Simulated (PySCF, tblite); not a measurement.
# C₃H₆BCl₂Ga: geometry, infrared bands and NMR shifts

Aim: predict the infrared bands and NMR shifts of C₃H₆BCl₂Ga (`C#CC[BH-]1[Cl+][GaH2-][Cl+]1`).

Programs: tblite 0.8.0 and PySCF 2.14.0, with density-fitted response routines of our own. Each step states its level of theory. These are calculated values for one molecule in the gas phase, unless marked as measured. Atoms count from 0, in the outputs and in this text.

## Step 1: Starting geometry

13 atoms, charge 0, multiplicity 1; geometry from: force field or distance geometry start.

Bonds of the start (Å): C0–C1 1.21, C1–C2 1.49, C2–B3 1.57, B3–Cl4 1.82, Cl4–Ga5 2.18, Ga5–Cl6 2.19, Cl6–B3 1.88, C0–H7 1.07, C2–H8 1.12, C2–H9 1.12, B3–H10 1.19, Ga5–H11 1.59, Ga5–H12 1.62.

## Step 2: Geometry optimisation with GFN2-xTB

Job settings and geometry (Å):

```
{"job": {"kind": "relax", "xc": "GFN2-xTB", "basis": "xTB"}, "charge": 0, "multiplicity": 1}
C     -2.373100     1.347800    -0.080000
C     -1.695100     0.380100     0.181400
C     -0.873200    -0.810200     0.523800
B      0.052000    -1.095500    -0.716200
Cl     0.743300     0.326600    -1.618700
Ga     2.177400     0.719000    -0.022300
Cl     1.783000    -1.437600    -0.081300
H     -2.958100     2.206800    -0.314700
H     -0.244300    -0.608500     1.429400
H     -1.533300    -1.687000     0.753400
H     -0.271800    -2.007800    -1.412500
H      3.639800     1.144600    -0.476000
H      1.548800     1.522200     1.232200
```

Command:

```sh
$ OMP_NUM_THREADS=1 python probes_run.py task.json out
```

The driver reads the jobs from task.json and runs them one after another.

Output:

```text
step      E/eV     max force
  0    -572.47427    2.851
  1    -572.75515    1.858
  2    -572.78594    6.635
  3    -573.03149    0.744
  4    -573.04841    0.399
  5    -573.07210    0.360
  6    -573.08277    0.454
  7    -573.09656    0.315
  8    -573.10325    0.213
  9    -573.10962    0.230
 10    -573.11415    0.186
 11    -573.11719    0.137
 12    -573.11904    0.122
 13    -573.12076    0.125
 14    -573.12268    0.149
 15    -573.12446    0.138
 16    -573.12559    0.071
 17    -573.12627    0.066
 18    -573.12688    0.073
 19    -573.12761    0.090
 20    -573.12829    0.068
 21    -573.12878    0.066
 22    -573.12919    0.067
 23    -573.12976    0.079
 24    -573.13056    0.098
 25    -573.13154    0.082
 26    -573.13256    0.108
 27    -573.13360    0.102
 28    -573.13470    0.095
 29    -573.13586    0.095
 30    -573.13699    0.097
 31    -573.13803    0.088
 32    -573.13907    0.093
 33    -573.14023    0.098
 34    -573.14157    0.133
 35    -573.14303    0.158
 36    -573.14450    0.131
 37    -573.14587    0.085
 38    -573.14713    0.085
 39    -573.14848    0.150
 40    -573.15034    0.206
 41    -573.15302    0.219
 42    -573.15619    0.163
 43    -573.15915    0.143
 44    -573.16173    0.165
 45    -573.16465    0.165
 46    -573.16910    0.201
 47    -573.17512    0.248
 48    -573.18106    0.216
 49    -573.18553    0.170
 50    -573.18585    0.305
 51    -573.19179    0.234
 52    -573.19472    0.187
 53    -573.19961    0.087
 54    -573.20096    0.138
 55    -573.20257    0.102
 56    -573.20344    0.062
 57    -573.20433    0.059
 58    -573.20527    0.073
 59    -573.20589    0.076
 60    -573.20657    0.059
 61    -573.20728    0.049
 62    -573.20802    0.053
 63    -573.20875    0.059
 64    -573.20920    0.041
 65    -573.20939    0.031
 66    -573.20952    0.030
 67    -573.20963    0.030
 68    -573.20975    0.028
 69    -573.20988    0.030
 70    -573.21005    0.042
 71    -573.21030    0.053
 72    -573.21069    0.066
 73    -573.21120    0.061
 74    -573.21164    0.062
 75    -573.21192    0.040
 76    -573.21212    0.041
 77    -573.21236    0.045
 78    -573.21276    0.075
 79    -573.21335    0.107
 80    -573.21401    0.101
 81    -573.21450    0.071
 82    -573.21480    0.049
 83    -573.21502    0.042
 84    -573.21525    0.059
 85    -573.21546    0.060
 86    -573.21564    0.044
 87    -573.21576    0.034
 88    -573.21586    0.030
 89    -573.21597    0.035
 90    -573.21607    0.021
 91    -573.21616    0.019
 92    -573.21621    0.019
 93    -573.21627    0.026
 94    -573.21635    0.036
 95    -573.21646    0.032
 96    -573.21657    0.026
 97    -573.21667    0.031
 98    -573.21678    0.031
 99    -573.21693    0.030
100    -573.21712    0.035
101    -573.21727    0.038
102    -573.21736    0.025
103    -573.21740    0.025
104    -573.21745    0.023
105    -573.21755    0.023
106    -573.21774    0.076
107    -573.21797    0.033
108    -573.21816    0.033
109    -573.21824    0.020
110    -573.21827    0.018
111    -573.21835    0.021
112    -573.21847    0.033
113    -573.21864    0.046
114    -573.21881    0.047
115    -573.21893    0.032
116    -573.21899    0.017
117    -573.21902    0.012
118    -573.21903    0.006
```

The steps of the relaxation: (not every step is listed)

```
step  energy from step 0 (eV)  largest force (eV/Å)
   0                   0.0000                2.8506
   1                  -0.2809                1.8580
   2                  -0.3117                6.6350
   3                  -0.5572                0.7443
   4                  -0.5741                0.3987
   5                  -0.5978                0.3603
   6                  -0.6085                0.4544
   7                  -0.6223                0.3147
   8                  -0.6290                0.2128
  18                  -0.6526                0.0734
  28                  -0.6604                0.0946
  38                  -0.6729                0.0854
  48                  -0.7068                0.2164
  58                  -0.7310                0.0729
  68                  -0.7355                0.0283
  78                  -0.7385                0.0746
  88                  -0.7416                0.0304
  98                  -0.7425                0.0305
 108                  -0.7439                0.0326
 113                  -0.7444                0.0458
 114                  -0.7445                0.0468
 115                  -0.7447                0.0317
 116                  -0.7447                0.0170
 117                  -0.7447                0.0124
 118                  -0.7448                0.0065
```

Close pairs (by a distance rule), those that changed most:

```
   bond  before (Å)  after (Å)  change (Å)
 B3–Cl4       1.821      1.903      +0.082
Ga5–Cl6       2.193      2.268      +0.075
Cl4–Ga5       2.182      2.257      +0.075
Ga5–H12       1.617      1.553      -0.064
  C2–B3       1.573      1.614      +0.041
Ga5–H11       1.589      1.550      -0.039
  C1–C2       1.486      1.451      -0.036
 B3–Cl6       1.875      1.903      +0.028
```

The end geometry stands in the next job.

## Step 3: Infrared spectrum with GFN2-xTB

Job settings and geometry (Å):

```
{"job": {"kind": "ir", "xc": "GFN2-xTB", "basis": "xTB"}, "charge": 0, "multiplicity": 1}
C     -3.021158     0.898925    -0.254363
C     -2.090559     0.239837     0.107864
C     -0.942877    -0.535628     0.538524
B      0.126093    -0.740071    -0.653785
Cl     0.813513     0.963181    -1.150747
Ga     2.675080     0.484045     0.031266
Cl     1.690031    -1.559031     0.057550
H     -3.847194     1.466340    -0.563070
H     -0.485724    -0.017168     1.392924
H     -1.305750    -1.500935     0.904260
H     -0.225775    -1.319149    -1.615006
H      3.956371     0.492609    -0.841696
H      2.653563     1.127531     1.444805
```

Output:

```text
mode    cm-1     km/mol
  1      27.6      0.09
  2      52.4      0.29
  3     106.2      0.24
  4     180.6     11.41
  5     221.2      1.54
  6     234.2     26.78
  7     280.3     11.47
  8     304.7      2.19
  9     323.4     16.07
 10     340.6      0.29
 11     377.4      1.37
 12     384.4     68.43
 13     454.7      8.31
 14     518.0    244.22
 15     561.4     88.27
 16     643.5     32.03
 17     653.2     26.76
 18     686.7    390.31
 19     825.7     10.52
 20     923.4      9.19
 21     964.2    105.71
 22    1008.7     27.13
 23    1046.5    101.60
 24    1143.1      5.77
 25    1248.9     44.14
 26    1442.9      7.11
 27    1696.8    310.82
 28    1712.1    304.99
 29    2296.2     30.37
 30    2600.3     51.20
 31    2889.9     53.15
 32    2955.9     21.10
 33    3399.9      4.13
```

The strongest bands and the atoms that carry them (share of the mass-weighted mode):

```
cm⁻¹  km/mol                                atoms
 384    68.4                   H11 46 %, H12 44 %
 518   244.2          H12 39 %, H11 33 %, B3 15 %
 561    88.3                              B3 58 %
 687   390.3                   H12 50 %, H11 48 %
 964   105.7                             H10 88 %
1046   101.6  H10 49 %, B3 20 %, C2 12 %, H8 11 %
1697   310.8                             H12 99 %
1712   305.0                             H11 99 %
```

## Step 4: NMR shieldings: PBE0/pcSseg-1

Settings changed since step 3:

```diff
@@ -1,2 +1,2 @@
-{"job": {"kind": "ir", "xc": "GFN2-xTB", "basis": "xTB"}, "charge": 0, "multiplicity": 1}
+{"job": {"kind": "nmr", "xc": "PBE0", "basis": "pcSseg-1"}, "charge": 0, "multiplicity": 1}
 C     -3.021158     0.898925    -0.254363
```

Method: GIAO PBE0/pcSseg-1 NMR shielding, non-relativistic, gas phase.

Output:

```text
coarse grid: 55600 points
cycle   1  E = -2986.9362150977  dE =  3.445e-01  |g| = 1.026e+00  |ddm| = 3.622e+00
cycle   2  E = -2986.8979941510  dE =  3.822e-02  |g| = 1.170e+00  |ddm| = 1.354e+00
cycle   3  E = -2987.0397504728  dE = -1.418e-01  |g| = 8.406e-02  |ddm| = 7.377e-01
cycle   4  E = -2987.0403659686  dE = -6.155e-04  |g| = 3.361e-02  |ddm| = 7.889e-02
cycle   5  E = -2987.0405992781  dE = -2.333e-04  |g| = 1.593e-02  |ddm| = 3.802e-02
cycle   6  E = -2987.0406590527  dE = -5.977e-05  |g| = 3.177e-03  |ddm| = 1.318e-02
cycle   7  E = -2987.0406616373  dE = -2.585e-06  |g| = 4.957e-04  |ddm| = 3.134e-03
final grid: 113848 points
cycle   8  E = -2987.0406759166  dE = -3.604e-08  |g| = 5.242e-04  |ddm| = 2.435e-03
cycle   9  E = -2987.0406758571  dE =  5.946e-08  |g| = 7.289e-04  |ddm| = 1.013e-03
cycle  10  E = -2987.0406759675  dE = -1.104e-07  |g| = 1.978e-04  |ddm| = 5.953e-04
cycle  11  E = -2987.0406759771  dE = -9.589e-09  |g| = 1.560e-05  |ddm| = 1.587e-04
cycle  12  E = -2987.0406759771  dE = -3.092e-11  |g| = 4.132e-06  |ddm| = 1.561e-05
converged SCF energy = -2987.0406759771

GIAO shielding tensors (ppm)
atom      isotropic    diamagn.    paramagn.     s11        s22        s33       span
  0 C      112.884     257.348    -144.464     37.921     41.322    259.411    221.490
  1 C      100.506     260.672    -160.166      2.246      5.521    293.751    291.506
  2 C      167.413     249.922     -82.509    153.144    166.666    182.429     29.285
  3 B       95.995     186.095     -90.100     85.265     98.784    103.938     18.673
  4 Cl     914.933    1149.104    -234.171    736.005    954.111   1054.683    318.677
  5 Ga    1420.361    2636.571   -1216.210   1231.198   1326.053   1703.832    472.634
  6 Cl     914.948    1148.560    -233.612    741.780    950.112   1052.954    311.174
  7 H       30.465      34.180      -3.715     24.829     25.111     41.453     16.624
  8 H       29.479      28.991       0.488     25.206     30.185     33.046      7.840
  9 H       29.574      26.606       2.968     23.516     29.615     35.592     12.076
 10 H       27.540      27.966      -0.426     25.014     26.794     30.812      5.798
 11 H       26.289      27.210      -0.921     20.205     20.631     38.031     17.826
 12 H       26.126      27.341      -1.214     19.951     21.377     37.052     17.101
```

Run time: 32 s. Hardware: 1 thread of Arm Neoverse V1, shared host; peak memory 0.9 GiB.

The references, computed at this level on geometries of the same kind, shield at (ppm): 1H TMS 31.72, 13C TMS 186.9, 11B BF3·OEt2 100.1, 35Cl HCl 950. Their shielding less the atom's gives the shift. The references are single molecules in the gas phase. Atoms listed in one row are averaged.

```
   atoms                                                  environment  σ (ppm)  δ (ppm)
      C1                                                alkyne carbon    100.5     86.4
      C0                                       terminal alkyne carbon    112.9     74.0
      C2                              propargylic sp3 CH2 bonded to B    167.4     19.5
     H12        hydrogen on a Ga bonded to 2 Cl, in a 4-membered ring    26.13     5.59
     H11        hydrogen on a Ga bonded to 2 Cl, in a 4-membered ring    26.29     5.43
     H10  hydrogen on a boron bonded to C, 2 Cl, in a 4-membered ring    27.54     4.18
  H8, H9                hydrogen on a propargylic sp3 CH2 bonded to B    29.53     2.19
      H7                         hydrogen on a terminal alkyne carbon    30.46     1.25
      B3             boron bonded to C, 2 Cl, H, in a 4-membered ring     96.0      4.1
Cl4, Cl6               chlorine bonded to B, Ga, in a 4-membered ring      915       35
     Ga5                 Ga bonded to 2 Cl, 2 H, in a 4-membered ring     1420        –
```

Charges from the same density, by scheme (e):

```
   atoms  Mulliken    IAO  Hirshfeld  ESP fit
      C0     -0.39  -0.27      -0.14    -0.44
      C1      0.13  -0.01      -0.05    -0.05
      C2     -0.28  -0.41      -0.14     0.08
      B3      0.17  -0.04       0.06    -0.02
Cl4, Cl6     -0.23  -0.02       0.03    -0.09
     Ga5      0.54   0.47       0.34     0.62
```

Mayer bond orders: C0–C1 2.55, C1–C2 1.13, C2–B3 0.96, B3–Cl4 0.67, Cl4–Ga5 0.52, Ga5–Cl6 0.50, Cl6–B3 0.65.

## Step 5: Outcome

| quantity | value |
| --- | --- |
| strongest single infrared mode (GFN2-xTB) | 687 cm⁻¹, 390 km/mol |
| zero-point energy (GFN2-xTB) | 46.5 kcal/mol |
| 13C shifts against TMS (PBE0/pcSseg-1) | 86.4, 74.0, 19.5 ppm |
| 1H shifts against TMS (PBE0/pcSseg-1, means over atoms taken as alike) | 5.59, 5.43, 4.18, 2.19, 1.25 ppm |
| 11B shifts against BF3·OEt2 (PBE0/pcSseg-1) | 4.1 ppm |
| 35Cl shifts against HCl (PBE0/pcSseg-1, means over atoms taken as alike) | 35 ppm |
| shieldings of Ga (PBE0/pcSseg-1) | Ga5 1420.4 ppm |

What this shows: The optimisation took 118 steps and gained 0.745 eV; among the close pairs (by a distance rule), B3–Cl4 changed most, from 1.821 to 1.903 Å. No mode is imaginary among the 33: a minimum at this level. The strongest single mode, at 687 cm⁻¹, moves mainly H12 and H11. GFN2-xTB is a fitted tight-binding method: band positions and strengths are rough. Its intensities can rank the bands wrongly. At PBE0/pcSseg-1: Shielding is most anisotropic at Ga5 (span 473 ppm, paramagnetic term -1216 ppm). Spin-orbit coupling is left out, which matters for shieldings and couplings at and beside the heavy atoms.
